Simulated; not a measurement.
# CH7NOSi: molecular dynamics

Purpose: to follow the molecule's vibrations and see whether its bonds hold. The start is relaxed first. Runs: 150 steps of 1 fs under a Nosé-Hoover thermostat at 300 K; 150 steps of 0.25 fs under a Nosé-Hoover thermostat at 1000 K. SMILES of the start: CO[SiH2]N.

All numbers below are computed with an electronic-structure code (RKS B3LYP-D4/6-31G*).

### Step 1. The starting structure

Bond lengths: Si1–N2 1.820 Å, N2–H3 1.060 Å, N2–H4 1.060 Å, Si1–O5 1.680 Å, O5–C6 1.420 Å, C6–H7 1.110 Å, C6–H8 1.110 Å, C6–H9 1.110 Å, Si1–H10 1.459 Å, Si1–H11 1.459 Å. Angles (14 of 16 angles, heavy atoms first): N2–Si1–O5 109.4°, Si1–O5–C6 125.0°, Si1–N2–H3 120.0°, Si1–N2–H4 120.0°, N2–Si1–H10 109.5°, N2–Si1–H11 109.5°, O5–Si1–H10 109.5°, O5–Si1–H11 109.5°, O5–C6–H7 109.5°, O5–C6–H8 109.5°, O5–C6–H9 109.5°, H3–N2–H4 120.0°, H10–Si1–H11 109.5°, H7–C6–H8 109.4°.

Coordinates:

```xyz
11

Si    0.0000    0.0000    0.0000
N     0.0000    0.0000    1.8200
H    -0.8770   -0.2713    2.3500
H     0.8770    0.2713    2.3500
O     1.5842    0.0000   -0.5594
C     2.3503   -1.1632   -0.8360
H     1.7187   -1.9052   -1.3675
H     3.2179   -0.8926   -1.4733
H     2.7141   -1.6023    0.1163
H    -0.6877    1.1914   -0.4862
H    -0.6877   -1.1914   -0.4862
```

### Step 2. Relaxing the start

The input, input.yaml:

```yaml
crystal:
  periodic: [false, false, false]
  atoms:
    - { symbol: Si, position_ang: [0.0, 0.0, 0.0] }
    - { symbol: "N", position_ang: [0.0, 0.0, 1.82] }
    - { symbol: H, position_ang: [-0.877, -0.2713, 2.35] }
    - { symbol: H, position_ang: [0.877, 0.2713, 2.35] }
    - { symbol: O, position_ang: [1.5842, 0.0, -0.5594] }
    - { symbol: C, position_ang: [2.3503, -1.1632, -0.836] }
    - { symbol: H, position_ang: [1.7187, -1.9052, -1.3675] }
    - { symbol: H, position_ang: [3.2179, -0.8926, -1.4733] }
    - { symbol: H, position_ang: [2.7141, -1.6023, 0.1163] }
    - { symbol: H, position_ang: [-0.6877, 1.1914, -0.4862] }
    - { symbol: H, position_ang: [-0.6877, -1.1914, -0.4862] }
basis:
  gaussian: { orbitals: "6-31G*" }
hamiltonian:
  xc: b3lyp
  dispersion: d4
relax:
  f_tol: 0.02
  max_steps: 40
output:
  orbitals: {}
```

Run with:

```bash
$ dft run input.yaml --threads 1 --pin off --max-ram 2048MiB --backend cpu --events-out ev --progress --plain --runs-dir out
```

What it wrote, shortened:

```text
Warning: RAYON_NUM_THREADS=1 ignored (pool sized by the plan → 1); use --threads N
[...]
Functional definition: B3LYP
[...]
877 factors; integrals over basis functions are off by at most 4.5e-4 eV
[...]
mean field -12566.74014607 eV, -461.8191823257 hartree, gradient 7.4e-6 eV, S^2 0.000000; 0 other end points of the search recorded, 0 dependent functions left out
[...]
reference -12566.74037386 eV, -461.8191906970 hartree; 21, 21 occupied and 57, 57 virtual orbitals, 877 factors
relax step   1: F+E_penalty+E_count = -12567.03230808 eV  Δ(F+E_penalty+E_count) = +0.000e0 eV  max|allowed force component| = 2.431e0 eV/Å  Δτ_max = 0.0000 Å  (25 SCF iters, accepted)
[...]
relax step   3: F+E_penalty+E_count = -12567.41047022 eV  Δ(F+E_penalty+E_count) = -8.688e-2 eV  max|allowed force component| = 4.793e-1 eV/Å  Δτ_max = 0.1037 Å  (27 SCF iters, accepted)
[...]
relax step   5: F+E_penalty+E_count = -12567.46728314 eV  Δ(F+E_penalty+E_count) = +1.138e-3 eV  max|allowed force component| = 4.235e-1 eV/Å  Δτ_max = 0.2000 Å  (26 SCF iters, rejected (line search))
[...]
relax step   7: F+E_penalty+E_count = -12567.49267582 eV  Δ(F+E_penalty+E_count) = -8.765e-3 eV  max|allowed force component| = 1.698e-1 eV/Å  Δτ_max = 0.0965 Å  (25 SCF iters, accepted)
[...]
relax step   9: F+E_penalty+E_count = -12567.50326461 eV  Δ(F+E_penalty+E_count) = -5.806e-3 eV  max|allowed force component| = 1.102e-1 eV/Å  Δτ_max = 0.0407 Å  (26 SCF iters, accepted)
[...]
relax step  10: F+E_penalty+E_count = -12567.50371052 eV  Δ(F+E_penalty+E_count) = -4.459e-4 eV  max|allowed force component| = 3.379e-1 eV/Å  Δτ_max = 0.0547 Å  (25 SCF iters, accepted)
[...]
relax step  11: F+E_penalty+E_count = -12567.50615728 eV  Δ(F+E_penalty+E_count) = -2.447e-3 eV  max|allowed force component| = 2.792e-1 eV/Å  Δτ_max = 0.0308 Å  (26 SCF iters, accepted)
[...]
877 factors; integrals over basis functions are off by at most 4.9e-4 eV
```

### Step 3. The log goes on: start relaxed

The log, continued, shortened:

```text
mean field -12567.20673442 eV, -461.8363291312 hartree, gradient 7.5e-5 eV, S^2 0.000000; 0 other end points of the search recorded, 0 dependent functions left out
[...]
reference -12567.20696010 eV, -461.8363374248 hartree; 21, 21 occupied and 57, 57 virtual orbitals, 877 factors
relax step  12: F+E_penalty+E_count = -12567.50576930 eV  Δ(F+E_penalty+E_count) = +3.880e-4 eV  max|allowed force component| = 1.966e-1 eV/Å  Δτ_max = 0.0424 Å  (23 SCF iters, rejected (line search))
[...]
relax step  18: F+E_penalty+E_count = -12567.52010640 eV  Δ(F+E_penalty+E_count) = -1.089e-4 eV  max|allowed force component| = 2.062e-2 eV/Å  Δτ_max = 0.0067 Å  (22 SCF iters, accepted)
[...]
relax step  19: F+E_penalty+E_count = -12567.52011695 eV  Δ(F+E_penalty+E_count) = -1.055e-5 eV  max|allowed force component| = 4.381e-3 eV/Å  Δτ_max = 0.0040 Å  (19 SCF iters, accepted)
[...]
Atom 1 at    -0.020141    -0.053376     1.698576 Å, force     0.004381    -0.000244    -0.001374 eV/Å
Atom 2 at    -0.065302    -0.958045     2.149317 Å, force     0.000132     0.000880    -0.000809 eV/Å
Atom 3 at     0.417285     0.636816     2.296284 Å, force    -0.001180     0.000350     0.001128 eV/Å
Atom 4 at     1.489260    -0.003496    -0.772312 Å, force    -0.000248    -0.001665     0.004225 eV/Å
Atom 5 at     2.265656    -1.189488    -0.753711 Å, force    -0.001482     0.001261     0.003284 eV/Å
Atom 6 at     1.700392    -2.052449    -1.135976 Å, force    -0.000605     0.000231     0.000077 eV/Å
Atom 7 at     3.139146    -1.038259    -1.395123 Å, force     0.000043     0.001355    -0.000919 eV/Å
Atom 8 at     2.616560    -1.425992     0.260712 Å, force     0.001129    -0.001326    -0.001603 eV/Å
Atom 9 at    -0.476068     1.439227    -0.392107 Å, force    -0.000168    -0.002208    -0.000548 eV/Å
Atom 10 at    -0.864603    -1.010955    -0.509416 Å, force    -0.001479     0.001442    -0.000573 eV/Å
Dipole moment:     0.168209    -0.292726     0.338811 e Å
```

It took 74 s on 1 thread of Arm Neoverse V1, shared host; peak memory 0.15 GiB.

Step by step:

```
step  energy from step 1 (eV)  largest force component (eV/Å)
   1                   0.0000                          2.4308
   2                  -0.2913                          1.2261
   3                  -0.3782                          0.4793
   4                  -0.4361                          0.2167
  5x                  -0.4350                          0.4235
   6                  -0.4516                          0.1525
   7                  -0.4604                          0.1698
   8                  -0.4651                          0.2933
   9                  -0.4710                          0.1102
  10                  -0.4714                          0.3379
  11                  -0.4738                          0.2792
 12x                  -0.4735                          0.1966
  13                  -0.4763                          0.1733
  14                  -0.4818                          0.1110
  15                  -0.4854                          0.2495
  16                  -0.4872                          0.0652
  17                  -0.4877                          0.0527
  18                  -0.4878                          0.0206
  19                  -0.4878                          0.0044
```

Step 1 is the start. 2 steps were tried and not accepted (marked x).

After: Bond lengths: Si1–N2 1.724 Å, N2–H3 1.012 Å, N2–H4 1.012 Å, Si1–O5 1.665 Å, O5–C6 1.418 Å, C6–H7 1.100 Å, C6–H8 1.094 Å, C6–H9 1.099 Å, Si1–H10 1.479 Å, Si1–H11 1.490 Å. Angles (14 of 16 angles, heavy atoms first): N2–Si1–O5 117.4°, Si1–O5–C6 122.0°, Si1–N2–H3 121.4°, Si1–N2–H4 121.6°, N2–Si1–H10 108.9°, N2–Si1–H11 104.8°, O5–Si1–H10 103.3°, O5–Si1–H11 109.2°, O5–C6–H7 111.7°, O5–C6–H8 108.3°, O5–C6–H9 111.5°, H3–N2–H4 111.5°, H10–Si1–H11 113.6°, H7–C6–H8 108.4°.

### Step 4. Run 1

150 steps of 1 fs under a Nosé-Hoover thermostat at 300 K, from the relaxed start.

The input, input.yaml:

```yaml
crystal:
  periodic: [false, false, false]
  atoms:
    - { symbol: Si, position_ang: [0.007616, 0.092717, -0.018544] }
    - { symbol: "N", position_ang: [-0.020141, -0.053376, 1.698576] }
    - { symbol: H, position_ang: [-0.065302, -0.958045, 2.149317] }
    - { symbol: H, position_ang: [0.417285, 0.636816, 2.296284] }
    - { symbol: O, position_ang: [1.48926, -0.003496, -0.772312] }
    - { symbol: C, position_ang: [2.265656, -1.189488, -0.753711] }
    - { symbol: H, position_ang: [1.700392, -2.052449, -1.135976] }
    - { symbol: H, position_ang: [3.139146, -1.038259, -1.395123] }
    - { symbol: H, position_ang: [2.61656, -1.425992, 0.260712] }
    - { symbol: H, position_ang: [-0.476068, 1.439227, -0.392107] }
    - { symbol: H, position_ang: [-0.864603, -1.010955, -0.509416] }
basis:
  gaussian: { orbitals: "6-31G*" }
hamiltonian:
  xc: b3lyp
  dispersion: d4
md:
  timestep: 1.0
  n_steps: 150
  ensemble: nvt_nose_hoover
  temperature: 300.0
  initial_velocities: maxwell_boltzmann
  seed: 188528
```

Run with:

```bash
$ dft run input.yaml --threads 1 --pin off --max-ram 2048MiB --backend cpu --events-out ev --progress --plain --runs-dir out
```

What it wrote, shortened:

```text
Warning: RAYON_NUM_THREADS=1 ignored (pool sized by the plan → 1); use --threads N
[...]
Functional definition: B3LYP
[...]
876 factors; integrals over basis functions are off by at most 4.9e-4 eV
[...]
mean field -12567.22190157 eV, -461.8368865138 hartree, gradient 7.1e-6 eV, S^2 0.000000; 0 other end points of the search recorded, 0 dependent functions left out
[...]
reference -12567.22212327 eV, -461.8368946611 hartree; 21, 21 occupied and 57, 57 virtual orbitals, 876 factors
md step     0: t =     0.00 fs  T =   300.0 K  F+E_penalty+E_count = -12567.52013246 eV  E_kin = 0.349002 eV  conserved = -12567.17113047 eV  (25 SCF iters)
[...]
md step    18: t =    18.00 fs  T =   179.5 K  F+E_penalty+E_count = -12567.37421670 eV  E_kin = 0.208808 eV  conserved = -12567.16756495 eV  (26 SCF iters, 3 dispersion substeps)
[...]
md step    36: t =    36.00 fs  T =   178.3 K  F+E_penalty+E_count = -12567.36679248 eV  E_kin = 0.207425 eV  conserved = -12567.16851564 eV  (26 SCF iters, 3 dispersion substeps)
[...]
md step    54: t =    54.00 fs  T =   228.2 K  F+E_penalty+E_count = -12567.41063068 eV  E_kin = 0.265532 eV  conserved = -12567.16902233 eV  (26 SCF iters, 3 dispersion substeps)
[...]
md step    72: t =    72.00 fs  T =   166.3 K  F+E_penalty+E_count = -12567.31380933 eV  E_kin = 0.193452 eV  conserved = -12567.16656434 eV  (25 SCF iters, 3 dispersion substeps)
md step    73: t =    73.00 fs  T =   158.5 K  F+E_penalty+E_count = -12567.30292164 eV  E_kin = 0.184424 eV  conserved = -12567.16602443 eV  (27 SCF iters, 3 dispersion substeps)
md step    74: t =    74.00 fs  T =   157.6 K  F+E_penalty+E_count = -12567.30140384 eV  E_kin = 0.183331 eV  conserved = -12567.16690182 eV  (27 SCF iters, 3 dispersion substeps)
```

### Step 5. The output, continued: dynamics from the start

The log, continued, shortened:

```text
md step    75: t =    75.00 fs  T =   153.3 K  F+E_penalty+E_count = -12567.29616251 eV  E_kin = 0.178359 eV  conserved = -12567.16792872 eV  (25 SCF iters, 3 dispersion substeps)
[...]
md step    94: t =    94.00 fs  T =   147.5 K  F+E_penalty+E_count = -12567.25868608 eV  E_kin = 0.171603 eV  conserved = -12567.16631357 eV  (26 SCF iters, 3 dispersion substeps)
[...]
md step   113: t =   113.00 fs  T =   212.2 K  F+E_penalty+E_count = -12567.30041533 eV  E_kin = 0.246853 eV  conserved = -12567.16587569 eV  (26 SCF iters, 3 dispersion substeps)
[...]
md step   132: t =   132.00 fs  T =   185.0 K  F+E_penalty+E_count = -12567.23248329 eV  E_kin = 0.215164 eV  conserved = -12567.16306308 eV  (26 SCF iters, 3 dispersion substeps)
[...]
Atom 1 at    -0.005729    -0.226145     1.650984 Å, force    -0.900160    -1.291092     0.329220 eV/Å
Atom 2 at    -0.523389    -1.003663     2.144859 Å, force     0.853960     1.167527    -1.153396 eV/Å
Atom 3 at    -0.010807     0.585361     2.236930 Å, force     0.133742     0.409133     0.506145 eV/Å
Atom 4 at     1.472344    -0.027522    -0.736012 Å, force     0.586346     0.422784    -0.685679 eV/Å
Atom 5 at     2.298568    -1.157993    -0.681965 Å, force    -0.047538    -0.304962    -0.425756 eV/Å
Atom 6 at     2.530433    -1.379527     0.364791 Å, force    -0.030719    -0.464227    -0.053633 eV/Å
Atom 7 at     1.845450    -2.016723    -1.238479 Å, force     0.237845     0.273087     0.619174 eV/Å
Atom 8 at     3.220443    -0.894561    -1.196440 Å, force     0.296746    -0.072736    -0.063909 eV/Å
Atom 9 at    -0.165232     1.627256    -0.080214 Å, force    -0.328587    -0.010007    -0.342378 eV/Å
Atom 10 at    -0.969076    -0.756392    -0.678493 Å, force    -0.199137     0.128802    -0.299347 eV/Å
Dipole moment:    -0.112844    -0.202781     0.253256 e Å
```

Run time: 8.1 min. Hardware: 1 thread of Arm Neoverse V1, shared host; peak memory 0.15 GiB.

### Step 6. The trajectory

One step in 6; energies are changes from step 0:

```
time (fs)  T (K)  potential energy change (meV/atom)  conserved energy change (meV/atom)
      0.0    300                                 0.0                                0.00
      6.0    182                                12.8                                0.31
     12.0    155                                15.8                                0.44
     18.0    179                                13.3                                0.32
     24.0    102                                21.9                                0.57
     30.0    116                                20.5                                0.52
     36.0    178                                13.9                                0.24
     42.0    141                                18.4                                0.36
     48.0    158                                16.9                                0.30
     54.0    228                                10.0                                0.19
     60.0    149                                19.3                                0.49
     66.0    171                                17.5                                0.41
     72.0    166                                18.8                                0.42
     78.0     96                                27.1                                0.64
     84.0    180                                18.5                                0.29
     90.0    230                                14.1                                0.21
     96.0    132                                25.8                                0.49
    102.0    168                                22.4                                0.25
    108.0    228                                17.3                                0.43
    114.0    181                                23.7                                0.78
    120.0    237                                18.5                                0.43
    126.0    202                                23.4                                0.58
    132.0    185                                26.1                                0.73
    138.0    282                                16.3                                0.26
    144.0    255                                20.1                                0.29
    150.0    227                                24.1                                0.63
```

time (fs), T (K) and a bar:
```
      0.0        300 ##############################
      7.0        146 #######
     13.0        163 ##########
     20.0        162 ##########
     26.0        120 ####
     33.0        163 ##########
     39.0        142 #######
     46.0        126 ####
     52.0        199 ###############
     59.0        182 #############
     65.0        162 ##########
     72.0        166 ##########
     78.0         96 
     85.0        202 ################
     91.0        207 ################
     98.0        125 ####
    104.0        165 ##########
    111.0        240 #####################
    117.0        222 ###################
    124.0        243 ######################
    130.0        175 ############
    137.0        245 ######################
    143.0        258 ########################
    150.0        227 ###################
```

Maxima of the velocity power spectrum (cm⁻¹, relative height; resolution about 440 cm⁻¹): 950 (85), 3110 (30).

### Step 7. Frames from the trajectory

Positions (Å) and forces (eV/Å):

```xyz
11
time_fs=19.0 T=164 dE=0.1653
Si    0.040    0.121   -0.006   -0.089    0.022   -0.568
N    -0.040   -0.111    1.694    0.206    0.984    0.395
H     0.189   -1.017    2.048    0.040   -0.577    0.377
H     0.120    0.615    2.406    0.006   -0.444   -0.646
O     1.482   -0.008   -0.860   -0.535    0.655    0.702
C     2.231   -1.181   -0.692   -0.579   -0.819    1.021
H     1.594   -2.117   -0.742    0.559    0.717   -0.097
H     2.955   -1.177   -1.468    0.839   -0.378   -0.864
H     2.771   -1.196    0.281   -0.226    0.002   -0.304
H    -0.508    1.455   -0.323    0.074    0.069    0.022
H    -0.755   -0.986   -0.564   -0.295   -0.231   -0.038
11
time_fs=38.0 T=160 dE=0.1771
Si    0.023    0.120   -0.035   -0.253   -0.197    0.459
N    -0.004   -0.160    1.689    0.128    2.113   -0.275
H     0.155   -1.001    2.195    0.115   -0.741    0.262
H     0.162    0.683    2.279   -0.083   -1.080   -0.550
O     1.478    0.026   -0.858    0.198   -0.682    0.384
C     2.238   -1.191   -0.650   -0.657    0.742    0.856
H     1.565   -2.026   -0.397    0.204   -0.146   -0.344
H     2.821   -1.394   -1.533    0.167   -0.203   -0.475
H     2.913   -1.067    0.212   -0.019    0.054   -0.197
H    -0.372    1.544   -0.165   -0.103   -0.111   -0.119
H    -0.942   -0.887   -0.609    0.303    0.251    0.001
11
time_fs=56.0 T=187 dE=0.1640
Si   -0.004    0.129   -0.042   -0.601    0.348   -0.870
N     0.055   -0.153    1.626    0.188    1.153    1.070
H    -0.010   -1.075    1.991   -0.041   -0.729    0.514
H     0.482    0.520    2.292   -0.465   -0.795   -0.739
O     1.464   -0.005   -0.773    0.246    0.445   -0.459
C     2.237   -1.164   -0.629    0.803   -0.244   -1.243
H     1.664   -1.993   -0.239   -0.306   -0.635    0.120
H     2.664   -1.463   -1.637   -0.410    0.262    1.017
H     3.062   -0.990    0.061    0.275    0.074    0.113
H    -0.415    1.534   -0.289    0.025   -0.081    0.002
H    -0.968   -0.839   -0.708    0.285    0.203    0.475
11
time_fs=75.0 T=153 dE=0.2240
Si   -0.044    0.164   -0.070    1.054   -1.047    1.157
N     0.053   -0.169    1.655    0.811    1.180   -0.162
H    -0.243   -1.073    1.984   -0.060   -0.194    0.086
H     0.851    0.199    2.208   -0.874   -0.365   -0.443
O     1.489   -0.008   -0.750   -0.672    0.065    0.124
C     2.285   -1.183   -0.625   -0.115   -0.351   -1.059
H     1.803   -2.046   -0.117    0.012    0.538    0.019
H     2.525   -1.523   -1.661   -0.007    0.121    0.615
H     3.225   -0.939   -0.123    0.007   -0.002    0.146
H    -0.492    1.516   -0.466    0.060   -0.029    0.040
H    -0.986   -0.932   -0.400   -0.217    0.084   -0.524
11
time_fs=94.0 T=148 dE=0.2614
Si   -0.018    0.120   -0.041    0.134    1.608   -0.961
N     0.035   -0.139    1.633   -0.362   -1.120    1.161
H    -0.541   -0.881    2.050    0.443    0.471   -0.145
H     0.876    0.036    2.186   -0.365    0.026   -0.237
O     1.464   -0.006   -0.755    0.471   -0.494   -0.172
C     2.294   -1.152   -0.650   -0.292   -0.216    1.483
H     1.888   -1.938    0.045    0.277    0.690   -0.195
H     2.402   -1.656   -1.582    0.130   -0.220   -1.214
H     3.284   -0.838   -0.290   -0.102   -0.130   -0.031
H    -0.344    1.526   -0.381    0.007    0.109    0.091
H    -1.064   -0.637   -0.735   -0.341   -0.724    0.219
11
time_fs=112.0 T=243 dE=0.1789
Si   -0.004    0.156   -0.054   -0.383   -0.506    1.353
N    -0.004   -0.201    1.665    0.218   -0.020    0.169
H    -0.715   -0.725    2.194    0.499    0.304   -0.754
H     0.685    0.199    2.301   -0.251    0.025   -0.180
O     1.468   -0.029   -0.775    0.050    0.246   -0.236
C     2.318   -1.151   -0.671    0.136   -0.177    0.102
H     2.034   -1.768    0.176    0.061   -0.235    0.415
H     2.269   -1.798   -1.557   -0.010    0.249   -0.159
H     3.351   -0.801   -0.527   -0.148   -0.095   -0.091
H    -0.302    1.585   -0.320   -0.116   -0.126   -0.239
H    -1.022   -0.859   -0.471   -0.056    0.335   -0.380
11
time_fs=131.0 T=163 dE=0.3128
Si   -0.011    0.172   -0.015    0.382   -0.284   -2.030
N     0.034   -0.226    1.649   -1.884   -1.090    0.579
H    -0.848   -0.764    1.864    1.319    0.584   -0.057
H     0.160    0.446    2.389    0.304    0.315    0.091
O     1.476   -0.036   -0.783   -0.313    0.042    0.831
C     2.343   -1.173   -0.667   -0.743   -0.168   -2.193
H     2.318   -1.664    0.291   -0.184   -0.187    0.577
H     2.042   -1.904   -1.503    0.497    0.643    1.222
H     3.363   -0.836   -0.883   -0.043   -0.007    0.097
H    -0.439    1.517   -0.494    0.252    0.159    0.401
H    -1.076   -0.717   -0.648    0.413   -0.007    0.482
11
time_fs=150.0 T=227 dE=0.2650
Si    0.015    0.159   -0.056   -0.603   -0.258    1.570
N    -0.006   -0.226    1.651   -0.900   -1.291    0.329
H    -0.523   -1.004    2.145    0.854    1.167   -1.153
H    -0.011    0.585    2.237    0.134    0.409    0.506
O     1.472   -0.028   -0.736    0.586    0.423   -0.686
C     2.299   -1.158   -0.682   -0.048   -0.305   -0.426
H     2.530   -1.379    0.365   -0.031   -0.464   -0.054
H     1.845   -2.017   -1.238    0.238    0.273    0.619
H     3.220   -0.895   -1.196    0.297   -0.073   -0.064
H    -0.165    1.627   -0.080   -0.329   -0.010   -0.342
H    -0.969   -0.756   -0.678   -0.199    0.129   -0.299
```

Reading of run 1. Against a set 300 K the second half averages 198 K with a spread of 46 K; 21 meV/atom has gone into potential energy, and a thermostat that acts over some 100 fs has not made it up in 150 fs. The conserved energy strays from its start by at most 0.86 meV/atom, 4.5 % of the mean kinetic energy, fair for a step of 1 fs. No bond forms or breaks.

(Continued in part 2 of 2.)
